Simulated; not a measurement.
# AlBAs2: the cost of one run

Computed with an electronic-structure code (DFT LDA, scalar-relativistic, plane waves, PAW, unless a step's input says otherwise).

2 further runs of the same task are left out: 2 set aside as unsound or not needed.

### 1 Starting point

Symmetry: P3m1, No. 156, trigonal system. The conventional cell has a = 3.119 Å, b = 3.119 Å, c = 5.052 Å, α = 90.00°, β = 90.00°, γ = 120.00°. Al (site symmetry 3m) is surrounded by 4 N at 1.88 to 1.89 Å. Ga (site symmetry 3m) has 4 N at 1.92 to 1.94 Å as nearest neighbours. N (site symmetry 3m) has 3 Al at 1.89 Å and 1 Ga at 1.94 Å as nearest neighbours. N (site symmetry 3m) is surrounded by 1 Al at 1.88 Å and 3 Ga at 1.92 Å.

As a file:

```
Al Ga N
1.0
     3.11940    0.00000    0.00000
    -1.55970    2.70148    0.00000
     0.00000    0.00000    5.05209
Al Ga N
1 1 2
Direct
  0.00000 0.00000 0.99952
  0.66667 0.33333 0.49720
  0.66667 0.33333 0.11284
  0.00000 0.00000 0.62684
```

It goes back to an entry of the Materials Project, which need not be the stable form.

This cell was relaxed beforehand with the same method: volume 10.64 Å³/atom, gap on the mesh 3.09 eV.

### 2 The substitution Ga → B, N → As

The start of AlBAs2: fractional positions of relaxed AlGaN2, cell scaled by 1.095, a guess from tabulated radii.

### 3 Probe: one point at the start (AlBAs2)

input.yaml

```yaml
crystal:
  lattice:
    - [3.4144269374, 0.0, 0.0]
    - [-1.7072134687, 2.9569804671, 0.0]
    - [0.0, 0.0, 5.5299064767]
  atoms:
    - { symbol: Al, position: [0.0, 0.0, 0.9995151829] }
    - { symbol: B, position: [0.6666666667, 0.3333333333, 0.4972036904] }
    - { symbol: As, position: [0.6666666667, 0.3333333333, 0.1128429995] }
    - { symbol: As, position: [0.0, 0.0, 0.6268381373] }
basis:
  ecutwfc: 420
kpoints:
  mp_grid: { grid: [6, 6, 4] }
hamiltonian:
  xc: lda
scf:
  occupations: { method: gaussian, width: 0.1 }
output:
  forces: true
  stress: true
  eigenvalues: true
```

On the command line:

```
$ dft run input.yaml --threads 1 --pin off --max-ram 2560MiB --backend cpu --events-out ev --progress --plain --runs-dir out
```

Q: Estimate wall time and peak memory on 1 thread of Arm Neoverse V2, shared host.

About 2.7 s, with a peak of 0.32 GiB.
